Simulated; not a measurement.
# F2H4W: molecular dynamics, part 2 of 2

The plan is to follow the molecule's vibrations and see whether its bonds hold. The start is relaxed first. Runs: 150 steps of 1 fs at constant energy, with velocities drawn for 500 K; 150 steps of 1 fs at constant energy, with velocities drawn for 700 K.

RKS PBE0-D4/def2-SVP. The steps go on from the part before.

## 6. Frames from the trajectory

Extended XYZ, with forces in eV/Å:

```xyz
7
time_fs=19.0 T=262 dE=0.1599
W    -0.010    0.349    0.346   -1.425    1.271    2.491
F     0.025   -0.405    2.071    0.146    0.041    0.086
H     1.383   -0.082   -0.255    1.550   -0.437   -0.557
F     0.050    2.067   -0.394   -0.023    0.448   -0.400
H    -1.268   -0.537   -0.211   -0.518   -0.163   -0.260
H     0.238   -1.215    0.028    0.132   -0.952   -0.355
H     0.059   -0.093   -1.203    0.138   -0.209   -1.006
7
time_fs=38.0 T=438 dE=0.0406
W    -0.021    0.341    0.348    0.128    1.618   -0.765
F     0.071   -0.376    2.079    0.149   -0.226    0.101
H     1.556    0.027   -0.120   -0.363   -0.105    0.116
F     0.085    2.104   -0.402   -0.109   -0.857    0.595
H    -1.261   -0.490   -0.417    0.120   -0.018   -0.087
H     0.349   -1.204   -0.108    0.076   -0.158    0.165
H     0.321    0.061   -1.254    0.000   -0.254   -0.125
7
time_fs=56.0 T=191 dE=0.2045
W    -0.033    0.347    0.339    1.664   -3.566   -0.144
F     0.130   -0.362    2.095   -0.405    0.586   -0.273
H     1.630   -0.074    0.095   -1.158    0.522    0.138
F     0.109    2.050   -0.342    0.243    1.073   -0.512
H    -1.086   -0.434   -0.763    0.156    0.201    0.521
H     0.447   -1.299    0.145   -0.187    0.654   -0.253
H     0.549   -0.144   -1.181   -0.313    0.531    0.523
7
time_fs=75.0 T=268 dE=0.1530
W    -0.041    0.331    0.339    1.178    0.777   -2.458
F     0.148   -0.294    2.087    0.050   -0.293    0.287
H     1.631    0.201    0.176   -0.641   -0.277   -0.081
F     0.161    2.107   -0.324   -0.441   -0.578    0.744
H    -1.118   -0.579   -0.635    0.362    0.121    0.224
H     0.583   -1.165   -0.181   -0.279    0.529    0.595
H     0.597    0.199   -1.248   -0.229   -0.280    0.689
7
time_fs=94.0 T=208 dE=0.1927
W    -0.043    0.331    0.325   -1.166   -0.240    1.989
F     0.161   -0.256    2.106   -0.199    0.342   -0.274
H     1.470   -0.002    0.078    1.696    0.008   -0.004
F     0.164    2.110   -0.239   -0.019    0.168   -0.482
H    -0.977   -0.817   -0.440   -0.481    0.026   -0.250
H     0.574   -1.197    0.205    0.085   -0.286   -0.495
H     0.566   -0.097   -1.138    0.085   -0.019   -0.483
7
time_fs=112.0 T=294 dE=0.1367
W    -0.038    0.321    0.324   -1.748    2.495    1.383
F     0.150   -0.189    2.096    0.221   -0.614    0.657
H     1.548    0.106    0.127    0.664   -0.416   -0.433
F     0.152    2.111   -0.204    0.100   -0.056   -0.295
H    -1.210   -0.496   -0.526   -0.078   -0.468   -0.411
H     0.466   -1.180   -0.042    0.363   -0.812   -0.053
H     0.455    0.002   -1.190    0.478   -0.129   -0.848
7
time_fs=131.0 T=224 dE=0.1811
W    -0.039    0.321    0.322    1.284    0.206   -0.055
F     0.153   -0.187    2.149   -0.052   -0.315   -0.650
H     1.579   -0.092   -0.130   -1.009    0.506    0.671
F     0.144    2.103   -0.203    0.026    0.044   -0.118
H    -1.113   -0.434   -0.733   -0.177   -0.030    0.200
H     0.447   -1.194   -0.156    0.041   -0.266    0.109
H     0.542    0.131   -1.232   -0.112   -0.145   -0.157
7
time_fs=150.0 T=263 dE=0.1572
W    -0.039    0.329    0.324    0.836   -1.632    0.299
F     0.154   -0.239    2.110   -0.208    0.235   -0.384
H     1.647    0.050    0.201   -0.993    0.005   -0.305
F     0.146    2.105   -0.230    0.117    0.101   -0.386
H    -1.212   -0.608   -0.520    0.514    0.218    0.156
H     0.494   -1.296    0.135   -0.128    0.679   -0.201
H     0.501   -0.122   -1.254   -0.139    0.394    0.821
```

Reading of run 1. The temperature starts at 500 K and averages 258 K in the second half, where it ranges from 121 to 400 K; a mean near half the start is what vibrations about a minimum give, since they share energy equally between motion and strain. The total energy strays from its start by at most 0.88 meV/atom, 3.5 % of the mean kinetic energy, fair for a step of 1 fs. The bonds all hold.

## 7. Run 2

150 steps of 1 fs at constant energy, with velocities drawn for 700 K, from the relaxed start.

input.yaml reads:

```yaml
crystal:
  periodic: [false, false, false]
  atoms:
    - { symbol: W, position_ang: [0.0, 0.349569, 0.349569] }
    - { symbol: F, position_ang: [0.0, -0.414251, 2.071577] }
    - { symbol: H, position_ang: [1.403945, -0.279899, -0.279899] }
    - { symbol: F, position_ang: [0.0, 2.071577, -0.414251] }
    - { symbol: H, position_ang: [-1.403945, -0.279899, -0.279899] }
    - { symbol: H, position_ang: [0.0, -1.270739, -0.046357] }
    - { symbol: H, position_ang: [0.0, -0.046357, -1.270739] }
basis:
  gaussian: { orbitals: def2-SVP }
hamiltonian:
  xc: pbe0
  dispersion: d4
md:
  timestep: 1.0
  n_steps: 150
  ensemble: nve
  temperature: 700.0
  initial_velocities: maxwell_boltzmann
  seed: 657477
```

The run is started by

```sh
$ dft run input.yaml --threads 1 --pin off --max-ram 2048MiB --backend cpu --events-out ev --progress --plain --runs-dir out
```

Output, shortened:

```text
Warning: RAYON_NUM_THREADS=1 ignored (pool sized by the plan → 1); use --threads N
[...]
Functional definition: PBE0
[...]
848 factors; integrals over basis functions are off by at most 5.3e-4 eV
[...]
mean field -7314.70793710 eV, -268.8105586014 hartree, gradient 1.1e-5 eV, S^2 0.000000; 0 other end points of the search recorded, 0 dependent functions left out
[...]
reference -7314.70798268 eV, -268.8105602763 hartree; 18, 18 occupied and 62, 62 virtual orbitals, 848 factors
md step     0: t =     0.00 fs  T =   700.0 K  F+E_penalty+E_count = -7314.80053911 eV  E_kin = 0.452410 eV  conserved = -7314.34812911 eV  (29 SCF iters)
[...]
md step    19: t =    19.00 fs  T =   260.7 K  F+E_penalty+E_count = -7314.50855129 eV  E_kin = 0.168480 eV  conserved = -7314.34007142 eV  (36 SCF iters, 17 dispersion substeps)
[...]
md step    38: t =    38.00 fs  T =   490.7 K  F+E_penalty+E_count = -7314.66315727 eV  E_kin = 0.317142 eV  conserved = -7314.34601483 eV  (33 SCF iters, 17 dispersion substeps)
[...]
md step    57: t =    57.00 fs  T =   231.2 K  F+E_penalty+E_count = -7314.49023808 eV  E_kin = 0.149434 eV  conserved = -7314.34080396 eV  (33 SCF iters, 17 dispersion substeps)
[...]
md step    74: t =    74.00 fs  T =   346.4 K  F+E_penalty+E_count = -7314.56532419 eV  E_kin = 0.223860 eV  conserved = -7314.34146422 eV  (34 SCF iters, 17 dispersion substeps)
md step    75: t =    75.00 fs  T =   414.5 K  F+E_penalty+E_count = -7314.61178716 eV  E_kin = 0.267915 eV  conserved = -7314.34387216 eV  (34 SCF iters, 17 dispersion substeps)
```

## 8. More of the same log: dynamics from the start

Output, continued, shortened:

```text
md step    76: t =    76.00 fs  T =   482.5 K  F+E_penalty+E_count = -7314.65736839 eV  E_kin = 0.311819 eV  conserved = -7314.34554935 eV  (33 SCF iters, 17 dispersion substeps)
[...]
md step    94: t =    94.00 fs  T =   426.0 K  F+E_penalty+E_count = -7314.61976374 eV  E_kin = 0.275306 eV  conserved = -7314.34445728 eV  (32 SCF iters, 17 dispersion substeps)
[...]
md step   112: t =   112.00 fs  T =   169.8 K  F+E_penalty+E_count = -7314.45219565 eV  E_kin = 0.109754 eV  conserved = -7314.34244184 eV  (35 SCF iters, 17 dispersion substeps)
[...]
md step   130: t =   130.00 fs  T =   465.8 K  F+E_penalty+E_count = -7314.64493771 eV  E_kin = 0.301077 eV  conserved = -7314.34386108 eV  (34 SCF iters, 17 dispersion substeps)
[...]
md step   150: t =   150.00 fs  T =   595.5 K  F+E_penalty+E_count = -7314.72967074 eV  E_kin = 0.384901 eV  conserved = -7314.34476965 eV  (29 SCF iters, 17 dispersion substeps)
Total energy: -7314.72971647 eV, -268.8113589783 hartree
Atom 0 at     0.028991     0.337942     0.336209 Å, force     1.246875    -0.481027     0.995446 eV/Å
Atom 1 at    -0.092504    -0.340200     2.116301 Å, force     0.265923     0.357323    -0.436484 eV/Å
Atom 2 at     1.399317    -0.160419    -0.580386 Å, force    -0.467154     0.004690     0.258142 eV/Å
Atom 3 at    -0.131481     2.064663    -0.322389 Å, force     0.185335     0.722985     0.365669 eV/Å
Atom 4 at    -1.349971     0.416540    -0.418880 Å, force    -1.231831    -0.310376    -0.857781 eV/Å
Atom 5 at    -0.853763    -1.068231     0.167083 Å, force    -0.092750     0.009133     0.071164 eV/Å
Atom 6 at    -0.261457    -0.209556    -1.182434 Å, force     0.093603    -0.302728    -0.396156 eV/Å
Dipole moment:     0.166036     0.127964     0.047486 e Å
```

Wall time 4.8 min (1 thread of AMD EPYC 9R45 (Zen 5), shared host); peak memory 0.17 GiB.

## 9. What the atoms did

One step in 6; energies are changes from step 0:

```csv
time (fs),T (K),potential energy change (meV/atom),total energy change (meV/atom)
0.0,700,0.0,0.00
6.0,404,27.9,0.61
12.0,133,53.6,1.28
18.0,301,37.8,0.93
24.0,604,9.0,0.19
30.0,578,11.4,0.18
36.0,311,36.8,0.91
42.0,300,38.0,1.11
48.0,507,18.3,0.50
54.0,552,13.8,0.11
60.0,279,39.4,0.54
66.0,224,45.1,1.12
72.0,395,29.0,0.86
78.0,476,21.1,0.40
84.0,348,32.9,0.45
90.0,274,40.1,0.76
96.0,369,31.3,0.79
102.0,440,24.5,0.53
108.0,298,37.7,0.59
114.0,190,47.9,0.80
120.0,356,32.4,0.65
126.0,515,17.7,0.57
132.0,426,25.9,0.55
138.0,303,37.5,0.79
144.0,516,17.6,0.59
150.0,596,10.1,0.48
```

time (fs), T (K) and a bar:
```
      0.0        700 ##############################
      7.0        456 ################
     13.0        204 #
     20.0        301 ######
     26.0        440 ###############
     33.0        386 ###########
     39.0        518 ###################
     46.0        571 ######################
     52.0        442 ###############
     59.0        192 
     65.0        216 #
     72.0        395 ############
     78.0        476 #################
     85.0        390 ############
     91.0        343 #########
     98.0        393 ############
    104.0        312 #######
    111.0        205 #
    117.0        303 #######
    124.0        488 ##################
    130.0        466 ################
    137.0        321 ########
    143.0        486 #################
    150.0        596 ########################
```

Maxima of the velocity power spectrum (cm⁻¹, relative height; resolution about 440 cm⁻¹): 280 (46), 670 (96), 2170 (100).

## 10. Frames from the trajectory

Positions (Å) and forces (eV/Å):

```xyz
7
time_fs=19.0 T=261 dE=0.2920
W     0.016    0.348    0.341   -2.886   -1.528    0.625
F    -0.062   -0.401    2.143    0.084    0.456   -1.545
H     1.212   -0.281   -0.494    1.284   -0.671   -0.815
F    -0.049    2.065   -0.384   -0.009    0.354    0.112
H    -1.584   -0.215   -0.117    1.300    0.471    0.394
H    -0.179   -1.264   -0.258    0.097    0.768    0.817
H    -0.298    0.056   -1.296    0.130    0.151    0.412
7
time_fs=38.0 T=491 dE=0.1374
W     0.031    0.338    0.344   -0.932   -0.123   -2.114
F    -0.114   -0.328    2.026    0.053   -0.403    2.230
H     1.162   -0.509   -0.568   -0.032   -0.104    0.033
F    -0.112    2.104   -0.338   -0.052   -0.470    0.124
H    -1.603   -0.006    0.088    0.634    0.208   -0.041
H    -0.522   -1.282    0.173    0.298    0.645   -0.321
H    -0.480   -0.136   -1.176    0.031    0.246    0.088
7
time_fs=56.0 T=369 dE=0.2179
W     0.044    0.333    0.329    1.616   -0.282    0.870
F    -0.159   -0.297    2.128    0.019    0.304   -1.063
H     0.968   -0.892   -0.512   -0.309    0.869    0.281
F    -0.177    2.094   -0.284    0.512    0.285    0.116
H    -1.511    0.292    0.090   -1.463   -0.293   -0.029
H    -0.651   -1.098   -0.026   -0.253   -0.361   -0.066
H    -0.570    0.193   -1.207   -0.122   -0.522   -0.108
7
time_fs=75.0 T=415 dE=0.1888
W     0.047    0.326    0.322    1.861    0.124    0.937
F    -0.189   -0.231    2.124    0.417    0.165   -0.540
H     1.078   -0.610   -0.792   -0.727    0.527    0.836
F    -0.172    2.110   -0.218   -0.095   -0.071   -0.214
H    -1.541    0.132    0.305   -0.857   -0.047   -0.344
H    -0.620   -1.125    0.089   -0.350   -0.950   -0.143
H    -0.668   -0.063   -1.089   -0.248    0.251   -0.532
7
time_fs=94.0 T=426 dE=0.1808
W     0.040    0.318    0.325   -1.176    0.498   -2.362
F    -0.154   -0.160    2.081   -0.074   -0.880    1.529
H     1.096   -0.468   -0.756   -0.001    0.050    0.361
F    -0.153    2.113   -0.177   -0.077   -0.150   -0.189
H    -1.633    0.003   -0.027    1.275    0.342    0.444
H    -0.463   -1.259   -0.015   -0.102    0.183    0.067
H    -0.555    0.031   -1.230    0.155   -0.042    0.150
7
time_fs=112.0 T=170 dE=0.3483
W     0.035    0.323    0.313   -2.396   -0.576    2.283
F    -0.125   -0.199    2.195   -0.059    0.190   -2.090
H     1.232   -0.594   -0.314    0.580   -0.506   -0.802
F    -0.148    2.105   -0.178    0.163    0.316   -0.439
H    -1.619    0.124   -0.196    1.311    0.040    0.316
H    -0.547   -1.250   -0.096    0.404    0.667    0.264
H    -0.311    0.054   -1.340   -0.003   -0.130    0.468
7
time_fs=131.0 T=455 dE=0.1621
W     0.032    0.326    0.334   -0.449    0.531   -1.203
F    -0.114   -0.241    2.065   -0.004   -0.499    1.638
H     1.141   -0.417   -0.581    1.069   -0.485   -0.530
F    -0.134    2.127   -0.250   -0.055   -0.705    0.044
H    -1.423    0.081   -0.302   -0.871    0.140   -0.279
H    -0.565   -1.289    0.139    0.212    0.654    0.196
H    -0.334   -0.263   -1.203    0.099    0.363    0.135
7
time_fs=150.0 T=596 dE=0.0709
W     0.029    0.338    0.336    1.247   -0.481    0.995
F    -0.092   -0.340    2.116    0.266    0.357   -0.436
H     1.399   -0.160   -0.580   -0.467    0.005    0.258
F    -0.132    2.065   -0.322    0.185    0.723    0.366
H    -1.350    0.416   -0.419   -1.232   -0.310   -0.858
H    -0.854   -1.068    0.167   -0.093    0.009    0.071
H    -0.262   -0.210   -1.182    0.094   -0.303   -0.396
```

Reading of run 2. The temperature starts at 700 K and averages 381 K in the second half, where it ranges from 161 to 596 K. About half is expected from a start at a minimum: kinetic energy passes into potential energy until both shares match. The total energy strays from its start by at most 1.28 meV/atom, 3.5 % of the mean kinetic energy, fair for a step of 1 fs. No bond forms or breaks.

## 11. Results

This closing draws on all 2 parts.

```
                                 quantity                                    value
                  relaxation of the start                  8 moves, 3.932 eV lower
                            run 1: length                        150 steps of 1 fs
  run 1: temperature, first and last step                            500 and 263 K
          run 1: temperature, second half            mean 258 K, from 121 to 400 K
     run 1: potential energy, second half  +23 meV/atom from this run's first step
run 1: largest change of the total energy                            0.88 meV/atom
            run 1: bonds formed or broken                                        0
                            run 2: length                        150 steps of 1 fs
  run 2: temperature, first and last step                            700 and 596 K
          run 2: temperature, second half            mean 381 K, from 161 to 596 K
     run 2: potential energy, second half  +30 meV/atom from this run's first step
run 2: largest change of the total energy                            1.28 meV/atom
            run 2: bonds formed or broken                                        0
```

What this shows: Mean temperatures of the second halves: 258 K, 381 K. No bond formed or broke in any run. Averages from a run of 150 fs with 7 atoms are rough. The nuclei move classically, without zero-point motion, which matters most for hydrogen.
